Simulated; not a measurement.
**B3LYP/6-31G(d) (Cartesian functions) run of C4H7B (SMILES C#CB(C)C)**

What is the energy change on altering one bond length of C4H7B at B3LYP/6-31G* (Cartesian functions)? 

The results are computed with an electronic-structure code.

33 further runs of the same task are left out: 33 set aside as unsound or not needed. Runs told in other sessions of the task aren't counted.

### Step 1. The structure to begin with

The species is C4H7B (12 atoms), meant as a singlet with charge 0. SMILES: `C#CB(C)C`. The coordinates come from a PBE0-D4/def2-TZVP relaxation.

Bond lengths: C1–C2 1.208 Å, C2–B3 1.525 Å, B3–C4 1.564 Å, B3–C5 1.564 Å, C1–H6 1.066 Å, C4–H7 1.093 Å, C4–H8 1.101 Å, C4–H9 1.091 Å, C5–H10 1.101 Å, C5–H11 1.091 Å, C5–H12 1.093 Å. Some angles: C1–C2–B3 179.9°, C2–B3–C4 119.1°, C2–B3–C5 119.2°, C4–B3–C5 121.7°, C2–C1–H6 180.0°, B3–C4–H7 113.4°, B3–C4–H8 106.2°, B3–C4–H9 114.2°, B3–C5–H10 106.3°, B3–C5–H11 114.3°.

### Step 2. A single-point energy at B3LYP/6-31G(d) (Cartesian functions)

The input, input.yaml:

```yaml
basis:
  gaussian: {orbitals: "6-31G*"}
crystal:
  periodic: [false, false, false]
  atoms:
    - {symbol: C, position_ang: [-0.661600, 2.532300, 0.484500]}
    - {symbol: C, position_ang: [-0.357900, 1.383300, 0.266900]}
    - {symbol: B, position_ang: [0.024200, -0.067500, -0.009200]}
    - {symbol: C, position_ang: [-0.665800, -1.205600, 0.811900]}
    - {symbol: C, position_ang: [1.094600, -0.379000, -1.106000]}
    - {symbol: H, position_ang: [-0.929800, 3.545600, 0.676300]}
    - {symbol: H, position_ang: [-0.078400, -2.125800, 0.854900]}
    - {symbol: H, position_ang: [-1.592200, -1.454800, 0.272500]}
    - {symbol: H, position_ang: [-0.970700, -0.909700, 1.817200]}
    - {symbol: H, position_ang: [2.071000, -0.357100, -0.598500]}
    - {symbol: H, position_ang: [1.148800, 0.363300, -1.904000]}
    - {symbol: H, position_ang: [0.995000, -1.380100, -1.532400]}
output: {orbitals: {seedname: orbitals}}
hamiltonian: {xc: {name: B3LYP}}
accuracy: high
```

Started as:

```bash
$ dft run input.yaml --threads 1 --pin off --max-ram 2610MiB --events-out events.jsonl --progress --plain --runs-dir runs
```

Standard output:

```text
Warning: RAYON_NUM_THREADS=1 ignored (pool sized by the plan → 1); use --threads N
Functional definition: B3LYP
  name "B3LYP"
  parameter a0 = 0.2
  parameter ax = 0.72
  parameter ac = 0.81
  exchange = (1 - a0 - ax)*slater_x + ax*b88_x + a0*exact_x
  correlation = (1 - ac)*vwn_rpa_c + ac*lyp_c
2081 factors; integrals over basis functions are off by at most 3.5e-9 eV
mean field evaluation 1: about -4928.1326 eV, gradient 6.2e1 eV
mean field evaluation 2: about -4926.9414 eV, gradient 6.3e1 eV
mean field evaluation 4: about -4937.1934 eV, gradient 3.6e0 eV
mean field evaluation 8: about -4937.3865 eV, gradient 1.8e-1 eV
mean field evaluation 16: about -4937.3866 eV, gradient 2.9e-5 eV
mean field -4937.38661202 eV, -181.4456113109 hartree, gradient 4.0e-8 eV, S^2 0.000000; 0 other end points of the search recorded, 0 dependent functions left out
reference -4937.38664952 eV, -181.4456126889 hartree; 18, 18 occupied and 71, 71 virtual orbitals, 2081 factors
Total energy: -4937.38664952 eV, -181.4456126889 hartree
```

Run time: 8.4 s. Hardware: 1 thread of Arm Neoverse V2, shared host; peak memory 0.29 GiB.

### Step 3. The distorted shape, same level

The input, job.yaml:

```yaml
crystal:
  periodic: [false, false, false]
  atoms:
    - {symbol: C, position_ang: [-0.749695, 2.670307, 0.478051]}
    - {symbol: C, position_ang: [-0.445995, 1.521307, 0.260451]}
    - {symbol: B, position_ang: [-0.063895, 0.070507, -0.015649]}
    - {symbol: C, position_ang: [-0.753895, -1.067593, 0.805451]}
    - {symbol: C, position_ang: [1.006505, -0.240993, -1.112449]}
    - {symbol: H, position_ang: [-1.017895, 3.683607, 0.669851]}
    - {symbol: H, position_ang: [-0.078400, -2.125800, 0.854900]}
    - {symbol: H, position_ang: [-1.680295, -1.316793, 0.266051]}
    - {symbol: H, position_ang: [-1.058795, -0.771693, 1.810751]}
    - {symbol: H, position_ang: [1.982905, -0.219093, -0.604949]}
    - {symbol: H, position_ang: [1.060705, 0.501307, -1.910449]}
    - {symbol: H, position_ang: [0.906905, -1.242093, -1.538849]}
basis:
  gaussian: {orbitals: "6-31G*"}
hamiltonian: {xc: {name: B3LYP}}
accuracy: high
output: {orbitals: {seedname: orbitals}}
```

Started as:

```bash
$ dft run job.yaml --threads 1 --pin off --max-ram 2610MiB --events-out events.jsonl --progress --plain --runs-dir runs
```

Standard output, shortened:

```text
Warning: RAYON_NUM_THREADS=1 ignored (pool sized by the plan → 1); use --threads N
[... 7 set-up lines as earlier in the session ...]
2087 factors; integrals over basis functions are off by at most 3.2e-9 eV
mean field evaluation 1: about -4927.9729 eV, gradient 6.1e1 eV
mean field evaluation 2: about -4926.2834 eV, gradient 6.4e1 eV
mean field evaluation 4: about -4936.8831 eV, gradient 3.7e0 eV
mean field evaluation 8: about -4937.0728 eV, gradient 1.8e-1 eV
mean field evaluation 16: about -4937.0729 eV, gradient 2.8e-5 eV
mean field -4937.07290377 eV, -181.4340827454 hartree, gradient 5.0e-8 eV, S^2 0.000000; 0 other end points of the search recorded, 0 dependent functions left out
reference -4937.07294174 eV, -181.4340841407 hartree; 18, 18 occupied and 71, 71 virtual orbitals, 2087 factors
Total energy: -4937.07294174 eV, -181.4340841407 hartree
```

Wall time 8.4 s (1 thread of Arm Neoverse V2, shared host); peak memory 0.29 GiB.

### Step 4. Outcome

Level: B3LYP/6-31G* (Cartesian functions).

| quantity | value |
| --- | --- |
| first shape: total energy | -181.44561 Eh |
| first shape: HOMO energy | -7.15 eV |
| first shape: LUMO energy | -1.21 eV |
| first shape: HOMO–LUMO gap | 5.94 eV |
| distorted shape: total energy | -181.43408 Eh |
| distorted shape: HOMO energy | -7.18 eV |
| distorted shape: LUMO energy | -1.25 eV |
| distorted shape: HOMO–LUMO gap | 5.94 eV |
| energy change with the C4–H7 bond stretched from 1.093 to 1.256 Å | 0.314 eV |

With the C4–H7 bond stretched from 1.093 to 1.256 Å the energy rises by 0.31 eV (7.2 kcal/mol). The first shape isn't relaxed at this level, so the change isn't measured from a minimum.
